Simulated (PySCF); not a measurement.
# From one method to the next for SbO⁺, part 2 of 3

PySCF 2.14.0; each run moves one setting of the base script, with the edits that it forces. The steps go on from the part before.

## (7) NEVPT2

Run 5 changes step after the SCF: mp2 → nevpt2; active space: none → 6 electrons in 8 orbitals.

input.py

```python
from pyscf import gto, scf, mcscf, mrpt

mol = gto.M(
    atom='Sb 0 0 0; O 0 0 1.962',
    basis='x2c-svpall',
    charge=1,
    spin=0,
    verbose=4,
)
mf = scf.RHF(mol)
mf = mf.sfx2c1e()
mf.kernel()
mc = mcscf.CASSCF(mf, 8, 6)
mc.kernel()
mc.analyze()
mrpt.NEVPT(mc).kernel()
mf.dip_moment()
print('orbital energies (hartree):', mf.mo_energy[..., max(0, mol.nelec[1]-3):mol.nelec[0]+3].round(4))
```

The run is started by

```sh
$ OMP_NUM_THREADS=1 python input.py
```

Output:

```text
[lines on the frontier levels of each cycle are left out]
PySCF version 2.14.0

[INPUT] verbose = 4
[INPUT] num. atoms = 2
[INPUT] num. electrons = 58
[INPUT] charge = 1
[INPUT] spin (= nelec alpha-beta = 2S) = 0
[INPUT] symmetry False subgroup None
[INPUT] Mole.unit = angstrom
[INPUT] Symbol           X                Y                Z      unit          X                Y                Z       unit  Magmom
[INPUT]  1 Sb     0.000000000000   0.000000000000   0.000000000000 AA    0.000000000000   0.000000000000   0.000000000000 Bohr   0.0
[INPUT]  2 O      0.000000000000   0.000000000000   1.962000000000 AA    0.000000000000   0.000000000000   3.707642656397 Bohr   0.0

nuclear repulsion = 110.04296740844
number of shells = 6
number of NR pGTOs = 129
number of NR cGTOs = 50
basis = x2c-svpall
ecp = {}

******** <class 'pyscf.x2c.sfx2c1e.sfX2C1eRHF'> ********
method = sfX2C1eRHF
initial guess = minao
damping factor = 0
level_shift factor = 0
DIIS = <class 'pyscf.scf.diis.CDIIS'>
diis_start_cycle = 1
diis_space = 8
diis_damp = 0
SCF conv_tol = 1e-09
SCF conv_tol_grad = None
SCF max_cycles = 50
direct_scf = True
direct_scf_tol = 1e-13

******** <class 'pyscf.x2c.sfx2c1e.SpinFreeX2CHelper'> ********
approx = 1e
xuncontract = 1
Set gradient conv threshold to 3.16228e-05
Initial guess from minao.
init E= -6551.6793256141
cycle= 1 E= -6551.58468756515  delta_E= 0.0946  |g|= 0.881  |ddm|= 1.88
cycle= 2 E= -6550.19731061836  delta_E= 1.39  |g|= 2.44  |ddm|= 2.76
cycle= 3 E= -6551.82539566453  delta_E= -1.63  |g|= 0.0695  |ddm|=  1.9
cycle= 4 E= -6551.8276569516  delta_E= -0.00226  |g|= 0.0246  |ddm|= 0.151
cycle= 5 E= -6551.82801348834  delta_E= -0.000357  |g|= 0.007  |ddm|= 0.0509
cycle= 6 E= -6551.82808086934  delta_E= -6.74e-05  |g|= 0.00617  |ddm|= 0.0202
cycle= 7 E= -6551.82813346304  delta_E= -5.26e-05  |g|= 0.003  |ddm|= 0.0251
cycle= 8 E= -6551.82814573209  delta_E= -1.23e-05  |g|= 0.000674  |ddm|= 0.0184
cycle= 9 E= -6551.82814584004  delta_E= -1.08e-07  |g|= 0.00019  |ddm|= 0.000908
cycle= 10 E= -6551.82814584975  delta_E= -9.71e-09  |g|= 5.49e-06  |ddm|= 0.000271
cycle= 11 E= -6551.82814584977  delta_E= -1.64e-11  |g|= 9.34e-07  |ddm|= 2.2e-05
Extra cycle  E= -6551.82814584976  delta_E= 4.55e-12  |g|= 6.09e-07  |ddm|= 2.36e-06
converged SCF energy = -6551.82814584976

******** <class 'pyscf.mcscf.mc1step.CASSCF'> ********
CAS (3e+3e, 8o), ncore = 26, nvir = 16
max_cycle_macro = 50
max_cycle_micro = 4
conv_tol = 1e-07
conv_tol_grad = None
orbital rotation max_stepsize = 0.02
orbital rotation threshold for CI restart = 0.01
augmented hessian ah_max_cycle = 30
augmented hessian ah_conv_tol = 1e-12
augmented hessian ah_linear dependence = 1e-14
augmented hessian ah_level shift = 1e-08
augmented hessian ah_start_tol = 2.5
augmented hessian ah_start_cycle = 3
augmented hessian ah_grad_trust_region = 3
kf_trust_region = 3
kf_interval = 4
ci_response_space = 4
ci_grad_trust_region = 3
with_dep4 0
natorb = False
canonicalization = True
sorting_mo_energy = False
ao2mo_level = 2
internal_rotation = False
******** <class 'pyscf.fci.direct_spin1.FCISolver'> ********
max. cycles = 50
conv_tol = 1e-08
davidson only = False
linear dependence = 1e-12
level shift = 0.001
max iter space = 12
nroots = 1
pspace_size = 400
spin = None
CASCI E = -6551.93040194311  S^2 = 0.0000000
Set conv_tol_grad to 0.000316228
macro iter   1 ( 21 JK    4 micro), CASSCF E = -6551.99101411697  dE = -6.06121739e-02  S^2 = 0.0000000
               |grad[o]|=0.193  |grad[c]|=0.0701  |ddm|=0.0809  |maxRot[o]|=0.297
macro iter   2 ( 21 JK    4 micro), CASSCF E = -6552.00512239133  dE = -1.41082744e-02  S^2 = 0.0000000
               |grad[o]|=0.0954  |grad[c]|=0.0169  |ddm|=0.0481  |maxRot[o]|=0.276
macro iter   3 ( 21 JK    4 micro), CASSCF E = -6552.00712511519  dE = -2.00272386e-03  S^2 = 0.0000000
               |grad[o]|=0.0241  |grad[c]|=0.00746  |ddm|=0.0072  |maxRot[o]|= 0.31
macro iter   4 ( 21 JK    4 micro), CASSCF E = -6552.00858218916  dE = -1.45707397e-03  S^2 = 0.0000000
               |grad[o]|=0.0157  |grad[c]|=0.00595  |ddm|=0.00406  |maxRot[o]|=0.314
macro iter   5 ( 21 JK    4 micro), CASSCF E = -6552.01002736228  dE = -1.44517312e-03  S^2 = 0.0000000
               |grad[o]|=0.0115  |grad[c]|=0.00553  |ddm|=0.00445  |maxRot[o]|=0.314
macro iter   6 ( 21 JK    4 micro), CASSCF E = -6552.01103851264  dE = -1.01115036e-03  S^2 = 0.0000000
               |grad[o]|=0.00747  |grad[c]|=0.0084  |ddm|=0.00527  |maxRot[o]|=0.303
macro iter   7 ( 16 JK    4 micro), CASSCF E = -6552.01120480145  dE = -1.66288803e-04  S^2 = 0.0000000
               |grad[o]|=0.00312  |grad[c]|=0.00388  |ddm|=0.00523  |maxRot[o]|=0.193
macro iter   8 ( 12 JK    3 micro), CASSCF E = -6552.01120615029  dE = -1.34884704e-06  S^2 = 0.0000000
               |grad[o]|=0.000569  |grad[c]|=0.000385  |ddm|=0.000857  |maxRot[o]|=0.017
macro iter   9 (  5 JK    1 micro), CASSCF E = -6552.01120618568  dE = -3.53911673e-08  S^2 = 0.0000000
               |grad[o]|=0.000102  |grad[c]|=0.000177  |ddm|=0.000114  |maxRot[o]|=0.0016
1-step CASSCF converged in   9 macro (159 JK  32 micro) steps
CASSCF canonicalization
Density matrix diagonal elements [1.92723629e+00 1.87366531e+00 1.87366531e+00 1.25429244e-01
 1.25429244e-01 7.08732104e-02 2.84117732e-03 8.60209429e-04]
CASSCF energy = -6552.01120618568
CASCI E = -6552.01120618568  E(CI) = -12.2132811800420  S^2 = 0.0000000
Natural occ [1.93696719e+00 1.88554201e+00 1.88554201e+00 1.13552542e-01
 1.13552542e-01 6.28123030e-02 1.17119002e-03 8.60209429e-04]
Natural orbital (expansion on meta-Lowdin AOs) in CAS space
               #1        #2        #3        #4        #5
0 Sb 1s          0.00004  -0.00000  -0.00000  -0.00000   0.00000
0 Sb 2s         -0.00006   0.00000   0.00000   0.00000  -0.00000
0 Sb 3s         -0.00005   0.00000   0.00000  -0.00000   0.00000
0 Sb 4s          0.00119  -0.00000  -0.00000   0.00000  -0.00000
0 Sb 5s          0.01608  -0.00000  -0.00000  -0.00000   0.00000
0 Sb 6s          0.04361  -0.00000  -0.00000   0.00000  -0.00000
0 Sb 2px        -0.00000  -0.00001  -0.00001  -0.00000   0.00000
0 Sb 2py         0.00000  -0.00001   0.00001   0.00000   0.00000
0 Sb 2pz        -0.00009   0.00000   0.00000   0.00000  -0.00000
0 Sb 3px         0.00000   0.00009   0.00011   0.00001  -0.00001
0 Sb 3py        -0.00000   0.00011  -0.00009  -0.00001  -0.00001
0 Sb 3pz         0.00060  -0.00000  -0.00000  -0.00000   0.00000
0 Sb 4px        -0.00000  -0.00168  -0.00194   0.00061  -0.00050
0 Sb 4py         0.00000  -0.00194   0.00168  -0.00050  -0.00061
0 Sb 4pz         0.00448  -0.00000  -0.00000   0.00000  -0.00000
0 Sb 5px         0.00000   0.33263   0.38475  -0.63099   0.51557
0 Sb 5py        -0.00000   0.38475  -0.33263   0.51557   0.63099
0 Sb 5pz        -0.51550   0.00000   0.00000  -0.00000   0.00000
0 Sb 6px        -0.00000  -0.02320  -0.02683   0.04482  -0.03662
0 Sb 6py         0.00000  -0.02683   0.02320  -0.03662  -0.04482
0 Sb 6pz         0.08948  -0.00000  -0.00000   0.00000  -0.00000
0 Sb 3dxy       -0.00000  -0.00000   0.00000   0.00000  -0.00000
0 Sb 3dyz        0.00000  -0.00032   0.00028   0.00013   0.00016
0 Sb 3dz^2       0.00004   0.00000   0.00000  -0.00000   0.00000
0 Sb 3dxz       -0.00000  -0.00028  -0.00032  -0.00016   0.00013
0 Sb 3dx2-y2    -0.00000  -0.00000  -0.00000  -0.00000  -0.00000
0 Sb 4dxy        0.00000   0.00000  -0.00000  -0.00000  -0.00000
0 Sb 4dyz        0.00000  -0.00480   0.00415   0.00438   0.00536
0 Sb 4dz^2       0.00687  -0.00000  -0.00000  -0.00000   0.00000
0 Sb 4dxz       -0.00000  -0.00415  -0.00480  -0.00536   0.00438
0 Sb 4dx2-y2     0.00000   0.00000   0.00000   0.00000  -0.00000
0 Sb 5dxy       -0.00000   0.00000  -0.00000  -0.00000  -0.00000
0 Sb 5dyz       -0.00000   0.05565  -0.04811   0.09387   0.11489
0 Sb 5dz^2      -0.03030   0.00000   0.00000  -0.00000   0.00000
0 Sb 5dxz        0.00000   0.04811   0.05565  -0.11489   0.09387
0 Sb 5dx2-y2    -0.00000   0.00000   0.00000   0.00000  -0.00000
1 O 1s          -0.00018  -0.00000  -0.00000  -0.00000   0.00000
1 O 2s          -0.08659  -0.00000  -0.00000   0.00000  -0.00000
1 O 3s           0.01490   0.00000   0.00000   0.00000  -0.00000
1 O 2px          0.00000   0.56030   0.64809   0.38767  -0.31676
1 O 2py         -0.00000   0.64809  -0.56030  -0.31676  -0.38767
1 O 2pz          0.84512  -0.00000  -0.00000  -0.00000   0.00000
1 O 3px         -0.00000   0.00412   0.00477  -0.18968   0.15498
1 O 3py          0.00000   0.00477  -0.00412   0.15498   0.18968
1 O 3pz          0.00853  -0.00000  -0.00000   0.00000  -0.00000
1 O 3dxy         0.00000   0.00000  -0.00000  -0.00000  -0.00000
1 O 3dyz         0.00000  -0.01876   0.01622   0.00027   0.00033
1 O 3dz^2       -0.03294   0.00000   0.00000  -0.00000   0.00000
1 O 3dxz        -0.00000  -0.01622  -0.01876  -0.00033   0.00027
1 O 3dx2-y2      0.00000   0.00000   0.00000   0.00000   0.00000
               #6        #7        #8
0 Sb 1s          0.00002   0.00000  -0.00000
0 Sb 2s         -0.00002  -0.00000   0.00000
0 Sb 3s          0.00001   0.00000  -0.00000
0 Sb 4s         -0.00063  -0.00048   0.00000
0 Sb 5s          0.21839  -0.00719  -0.00000
0 Sb 6s         -0.06865  -0.12430   0.00000
0 Sb 2px         0.00000   0.00000   0.00000
0 Sb 2py        -0.00000  -0.00000  -0.00000
0 Sb 2pz        -0.00004   0.00002   0.00000
0 Sb 3px        -0.00000  -0.00000  -0.00000
0 Sb 3py         0.00000  -0.00000   0.00000
0 Sb 3pz         0.00034  -0.00017  -0.00000
0 Sb 4px         0.00000  -0.00000   0.00000
0 Sb 4py        -0.00000   0.00000  -0.00000
0 Sb 4pz        -0.00151  -0.00062   0.00000
0 Sb 5px        -0.00000   0.00000   0.00000
0 Sb 5py         0.00000  -0.00000  -0.00000
0 Sb 5pz         0.75206  -0.01591  -0.00000
0 Sb 6px        -0.00000  -0.00000  -0.00000
0 Sb 6py         0.00000   0.00000   0.00000
0 Sb 6pz        -0.17214  -0.23404   0.00000
[... 96 lines left out ...]
pop of  0 Sb 6s           0.01061
pop of  0 Sb 2px          2.00000
pop of  0 Sb 2py          2.00000
pop of  0 Sb 2pz          2.00000
pop of  0 Sb 3px          2.00000
pop of  0 Sb 3py          2.00000
pop of  0 Sb 3pz          2.00000
pop of  0 Sb 4px          1.99999
pop of  0 Sb 4py          1.99999
pop of  0 Sb 4pz          1.99995
pop of  0 Sb 5px          0.56317
pop of  0 Sb 5py          0.56317
pop of  0 Sb 5pz          0.67574
pop of  0 Sb 6px          0.00276
pop of  0 Sb 6py          0.00276
pop of  0 Sb 6pz          0.01838
pop of  0 Sb 3dxy         2.00000
pop of  0 Sb 3dyz         2.00000
pop of  0 Sb 3dz^2        2.00000
pop of  0 Sb 3dxz         2.00000
pop of  0 Sb 3dx2-y2      2.00000
pop of  0 Sb 4dxy         1.99999
pop of  0 Sb 4dyz         1.99989
pop of  0 Sb 4dz^2        1.99948
pop of  0 Sb 4dxz         1.99989
pop of  0 Sb 4dx2-y2      1.99999
pop of  0 Sb 5dxy         0.00003
pop of  0 Sb 5dyz         0.01271
pop of  0 Sb 5dz^2        0.00272
pop of  0 Sb 5dxz         0.01271
pop of  0 Sb 5dx2-y2      0.00001
pop of  1 O 1s            1.99999
pop of  1 O 2s            1.88495
pop of  1 O 3s            0.00117
pop of  1 O 2px           1.41252
pop of  1 O 2py           1.41252
pop of  1 O 2pz           1.50986
pop of  1 O 3px           0.00689
pop of  1 O 3py           0.00689
pop of  1 O 3pz           0.00532
pop of  1 O 3dxy          0.00079
pop of  1 O 3dyz          0.00117
pop of  1 O 3dz^2         0.00314
pop of  1 O 3dxz          0.00117
pop of  1 O 3dx2-y2       0.00006
 ** Mulliken atomic charges  **
charge of    0Sb =      1.24642
charge of    1O =     -0.24642
Mulliken spin population analysis on meta-Lowdin AOs:
 ** Mulliken pop on meta-lowdin orthogonal AOs  **
 ** Mulliken pop  **
pop of  0 Sb 1s           0.00000
pop of  0 Sb 2s          -0.00000
pop of  0 Sb 3s          -0.00000
pop of  0 Sb 4s          -0.00000
pop of  0 Sb 5s          -0.00000
pop of  0 Sb 6s          -0.00000
pop of  0 Sb 2px         -0.00000
pop of  0 Sb 2py         -0.00000
pop of  0 Sb 2pz          0.00000
pop of  0 Sb 3px          0.00000
pop of  0 Sb 3py         -0.00000
pop of  0 Sb 3pz          0.00000
pop of  0 Sb 4px          0.00000
pop of  0 Sb 4py          0.00000
pop of  0 Sb 4pz          0.00000
pop of  0 Sb 5px         -0.00000
pop of  0 Sb 5py          0.00000
pop of  0 Sb 5pz         -0.00000
pop of  0 Sb 6px         -0.00000
pop of  0 Sb 6py          0.00000
pop of  0 Sb 6pz         -0.00000
pop of  0 Sb 3dxy         0.00000
pop of  0 Sb 3dyz        -0.00000
pop of  0 Sb 3dz^2        0.00000
pop of  0 Sb 3dxz         0.00000
pop of  0 Sb 3dx2-y2      0.00000
pop of  0 Sb 4dxy        -0.00000
pop of  0 Sb 4dyz        -0.00000
pop of  0 Sb 4dz^2        0.00000
pop of  0 Sb 4dxz         0.00000
pop of  0 Sb 4dx2-y2     -0.00000
pop of  0 Sb 5dxy        -0.00000
pop of  0 Sb 5dyz         0.00000
pop of  0 Sb 5dz^2        0.00000
pop of  0 Sb 5dxz        -0.00000
pop of  0 Sb 5dx2-y2     -0.00000
pop of  1 O 1s            0.00000
pop of  1 O 2s           -0.00000
pop of  1 O 3s            0.00000
pop of  1 O 2px           0.00000
pop of  1 O 2py          -0.00000
pop of  1 O 2pz          -0.00000
pop of  1 O 3px           0.00000
pop of  1 O 3py          -0.00000
pop of  1 O 3pz           0.00000
pop of  1 O 3dxy         -0.00000
pop of  1 O 3dyz         -0.00000
pop of  1 O 3dz^2        -0.00000
pop of  1 O 3dxz          0.00000
pop of  1 O 3dx2-y2      -0.00000
 ** Mulliken atomic charges  **
charge of    0Sb =     51.00000
charge of    1O =      8.00000
spop of 0 Sb 1s         0.00000
spop of 0 Sb 2s        -0.00000
spop of 0 Sb 3s        -0.00000
spop of 0 Sb 4s        -0.00000
spop of 0 Sb 5s        -0.00000
spop of 0 Sb 6s        -0.00000
spop of 0 Sb 2px       -0.00000
spop of 0 Sb 2py       -0.00000
spop of 0 Sb 2pz        0.00000
spop of 0 Sb 3px        0.00000
spop of 0 Sb 3py       -0.00000
spop of 0 Sb 3pz        0.00000
spop of 0 Sb 4px        0.00000
spop of 0 Sb 4py        0.00000
spop of 0 Sb 4pz        0.00000
spop of 0 Sb 5px       -0.00000
spop of 0 Sb 5py        0.00000
spop of 0 Sb 5pz       -0.00000
spop of 0 Sb 6px       -0.00000
spop of 0 Sb 6py        0.00000
spop of 0 Sb 6pz       -0.00000
spop of 0 Sb 3dxy       0.00000
spop of 0 Sb 3dyz      -0.00000
spop of 0 Sb 3dz^2      0.00000
spop of 0 Sb 3dxz       0.00000
spop of 0 Sb 3dx2-y2    0.00000
spop of 0 Sb 4dxy      -0.00000
spop of 0 Sb 4dyz      -0.00000
spop of 0 Sb 4dz^2      0.00000
spop of 0 Sb 4dxz       0.00000
spop of 0 Sb 4dx2-y2   -0.00000
spop of 0 Sb 5dxy      -0.00000
spop of 0 Sb 5dyz       0.00000
spop of 0 Sb 5dz^2      0.00000
spop of 0 Sb 5dxz      -0.00000
spop of 0 Sb 5dx2-y2   -0.00000
spop of 1 O 1s          0.00000
spop of 1 O 2s         -0.00000
spop of 1 O 3s          0.00000
spop of 1 O 2px         0.00000
spop of 1 O 2py        -0.00000
spop of 1 O 2pz        -0.00000
spop of 1 O 3px         0.00000
spop of 1 O 3py        -0.00000
spop of 1 O 3pz         0.00000
spop of 1 O 3dxy       -0.00000
spop of 1 O 3dyz       -0.00000
spop of 1 O 3dz^2      -0.00000
spop of 1 O 3dxz        0.00000
spop of 1 O 3dx2-y2    -0.00000
Mulliken atomic spins:
spin of  0Sb =      0.00000
spin of  1O =      0.00000

******** <class 'pyscf.mrpt.nevpt2.NEVPT'> ********
NEVPT2 (3e+3e, 8o), ncore = 26, nvir = 16
root = 0
Natural occ [1.93696719e+00 1.88554201e+00 1.88554201e+00 1.13552542e-01
 1.13552542e-01 6.28123030e-02 1.17119002e-03 8.60209429e-04]
Natural orbital (expansion on meta-Lowdin AOs) in CAS space
               #1        #2        #3        #4        #5
0 Sb 1s          0.00004  -0.00000  -0.00000  -0.00000   0.00000
0 Sb 2s         -0.00006   0.00000   0.00000   0.00000  -0.00000
0 Sb 3s         -0.00005   0.00000   0.00000  -0.00000   0.00000
0 Sb 4s          0.00119  -0.00000  -0.00000   0.00000  -0.00000
0 Sb 5s          0.01608  -0.00000  -0.00000  -0.00000   0.00000
0 Sb 6s          0.04361  -0.00000  -0.00000   0.00000  -0.00000
0 Sb 2px        -0.00000  -0.00001  -0.00001  -0.00000   0.00000
0 Sb 2py         0.00000  -0.00001   0.00001   0.00000   0.00000
0 Sb 2pz        -0.00009   0.00000   0.00000   0.00000  -0.00000
0 Sb 3px         0.00000   0.00009   0.00011   0.00001  -0.00001
0 Sb 3py        -0.00000   0.00011  -0.00009  -0.00001  -0.00001
0 Sb 3pz         0.00060  -0.00000  -0.00000  -0.00000   0.00000
0 Sb 4px        -0.00000  -0.00168  -0.00194   0.00061  -0.00050
0 Sb 4py         0.00000  -0.00194   0.00168  -0.00050  -0.00061
0 Sb 4pz         0.00448  -0.00000  -0.00000   0.00000  -0.00000
0 Sb 5px         0.00000   0.33263   0.38475  -0.63099   0.51557
0 Sb 5py        -0.00000   0.38475  -0.33263   0.51557   0.63099
0 Sb 5pz        -0.51550   0.00000   0.00000  -0.00000   0.00000
0 Sb 6px        -0.00000  -0.02320  -0.02683   0.04482  -0.03662
0 Sb 6py         0.00000  -0.02683   0.02320  -0.03662  -0.04482
0 Sb 6pz         0.08948  -0.00000  -0.00000   0.00000  -0.00000
0 Sb 3dxy       -0.00000  -0.00000   0.00000   0.00000  -0.00000
0 Sb 3dyz        0.00000  -0.00032   0.00028   0.00013   0.00016
0 Sb 3dz^2       0.00004   0.00000   0.00000  -0.00000   0.00000
0 Sb 3dxz       -0.00000  -0.00028  -0.00032  -0.00016   0.00013
0 Sb 3dx2-y2    -0.00000  -0.00000  -0.00000  -0.00000  -0.00000
0 Sb 4dxy        0.00000   0.00000  -0.00000  -0.00000  -0.00000
0 Sb 4dyz        0.00000  -0.00480   0.00415   0.00438   0.00536
0 Sb 4dz^2       0.00687  -0.00000  -0.00000  -0.00000   0.00000
0 Sb 4dxz       -0.00000  -0.00415  -0.00480  -0.00536   0.00438
0 Sb 4dx2-y2     0.00000   0.00000   0.00000   0.00000  -0.00000
0 Sb 5dxy       -0.00000   0.00000  -0.00000  -0.00000  -0.00000
0 Sb 5dyz       -0.00000   0.05565  -0.04811   0.09387   0.11489
0 Sb 5dz^2      -0.03030   0.00000   0.00000  -0.00000   0.00000
0 Sb 5dxz        0.00000   0.04811   0.05565  -0.11489   0.09387
0 Sb 5dx2-y2    -0.00000   0.00000   0.00000   0.00000  -0.00000
1 O 1s          -0.00018  -0.00000  -0.00000  -0.00000   0.00000
1 O 2s          -0.08659  -0.00000  -0.00000   0.00000  -0.00000
1 O 3s           0.01490   0.00000   0.00000   0.00000  -0.00000
1 O 2px          0.00000   0.56030   0.64809   0.38767  -0.31676
1 O 2py         -0.00000   0.64809  -0.56030  -0.31676  -0.38767
1 O 2pz          0.84512  -0.00000  -0.00000  -0.00000   0.00000
1 O 3px         -0.00000   0.00412   0.00477  -0.18968   0.15498
1 O 3py          0.00000   0.00477  -0.00412   0.15498   0.18968
1 O 3pz          0.00853  -0.00000  -0.00000   0.00000  -0.00000
1 O 3dxy         0.00000   0.00000  -0.00000  -0.00000  -0.00000
1 O 3dyz         0.00000  -0.01876   0.01622   0.00027   0.00033
1 O 3dz^2       -0.03294   0.00000   0.00000  -0.00000   0.00000
1 O 3dxz        -0.00000  -0.01622  -0.01876  -0.00033   0.00027
1 O 3dx2-y2      0.00000   0.00000   0.00000   0.00000   0.00000
               #6        #7        #8
0 Sb 1s          0.00002   0.00000  -0.00000
0 Sb 2s         -0.00002  -0.00000   0.00000
0 Sb 3s          0.00001   0.00000  -0.00000
0 Sb 4s         -0.00063  -0.00048   0.00000
0 Sb 5s          0.21839  -0.00719  -0.00000
0 Sb 6s         -0.06865  -0.12430   0.00000
0 Sb 2px         0.00000   0.00000   0.00000
0 Sb 2py        -0.00000  -0.00000  -0.00000
0 Sb 2pz        -0.00004   0.00002   0.00000
0 Sb 3px        -0.00000  -0.00000  -0.00000
0 Sb 3py         0.00000  -0.00000   0.00000
0 Sb 3pz         0.00034  -0.00017  -0.00000
0 Sb 4px         0.00000  -0.00000   0.00000
0 Sb 4py        -0.00000   0.00000  -0.00000
0 Sb 4pz        -0.00151  -0.00062   0.00000
0 Sb 5px        -0.00000   0.00000   0.00000
0 Sb 5py         0.00000  -0.00000  -0.00000
0 Sb 5pz         0.75206  -0.01591  -0.00000
0 Sb 6px        -0.00000  -0.00000  -0.00000
0 Sb 6py         0.00000   0.00000   0.00000
0 Sb 6pz        -0.17214  -0.23404   0.00000
0 Sb 3dxy        0.00000  -0.00000  -0.00006
0 Sb 3dyz        0.00000  -0.00000  -0.00000
0 Sb 3dz^2       0.00049   0.00017  -0.00000
0 Sb 3dxz       -0.00000   0.00000   0.00000
0 Sb 3dx2-y2     0.00000  -0.00000   0.00002
0 Sb 4dxy       -0.00000  -0.00000  -0.00018
0 Sb 4dyz        0.00000  -0.00000   0.00000
0 Sb 4dz^2       0.01572  -0.00234   0.00000
0 Sb 4dxz       -0.00000   0.00000  -0.00000
0 Sb 4dx2-y2     0.00000   0.00000   0.00005
0 Sb 5dxy       -0.00000   0.00000   0.13379
0 Sb 5dyz        0.00000   0.00000  -0.00000
0 Sb 5dz^2       0.10080   0.08136   0.00000
0 Sb 5dxz       -0.00000  -0.00000   0.00000
0 Sb 5dx2-y2     0.00000   0.00000  -0.03524
1 O 1s          -0.00020  -0.00051   0.00000
1 O 2s          -0.23209  -0.00748   0.00000
1 O 3s          -0.06450  -0.12591   0.00000
1 O 2px          0.00000  -0.00000  -0.00000
1 O 2py         -0.00000   0.00000   0.00000
1 O 2pz          0.45997   0.05810  -0.00000
1 O 3px         -0.00000  -0.00001  -0.00002
1 O 3py          0.00000   0.00000   0.00002
1 O 3pz         -0.26899   0.30182  -0.00000
1 O 3dxy         0.00000   0.00000   0.95772
1 O 3dyz         0.00000  -0.00000   0.00002
1 O 3dz^2        0.00128   0.90137  -0.00000
1 O 3dxz        -0.00000   0.00000  -0.00002
1 O 3dx2-y2      0.00000   0.00000  -0.25226
<CAS-nat-orb|mo-hf>  27     27       0.92579776
<CAS-nat-orb|mo-hf>  28     28       0.93012199
<CAS-nat-orb|mo-hf>  29     29       0.93012199
<CAS-nat-orb|mo-hf>  30     30       0.82485387
<CAS-nat-orb|mo-hf>  31     31       0.82485387
<CAS-nat-orb|mo-hf>  32     32       0.82753093
<CAS-nat-orb|mo-hf>  32     41       0.42932162
<CAS-nat-orb|mo-hf>  33     45      -0.49822780
<CAS-nat-orb|mo-hf>  33     50       0.78381518
<CAS-nat-orb|mo-hf>  34     46       0.95303094
Sr    (-1)',   E = -0.02343818243633
Si    (+1)',   E = -0.01097371523522
Sijrs (0)  ,   E = -0.02449820262967
Sijr  (+1) ,   E = -0.01124106472833
Srsi  (-1) ,   E = -0.01869939713827
Srs   (-2) ,   E = -0.01861652788617
Sij   (+2) ,   E = -0.00603074883131
Sir   (0)' ,   E = -0.04821026994807
Nevpt2 Energy = -0.161708108833375
Dipole moment(X, Y, Z, Debye):  0.00000, -0.00000, -4.21343
orbital energies (hartree): [-0.6944 -0.6744 -0.6744 -0.2881 -0.2881 -0.1353]
```

Wall time 7 s (1 thread of Arm Neoverse V1, shared host).

Outcome: E(SCF) = -6551.828146 Eh (no change), 11 cycles, E(CAS) − E(SCF) = -0.18306 Eh, NEVPT2 = -0.16171 Eh.

Natural occupations of the active orbitals: 1.94, 1.89, 1.89, 0.11, 0.11, 0.06, 0.00, 0.00. 4 lie more than 0.1 from a whole number, so several configurations matter.

(Continued in part 3 of 3.)
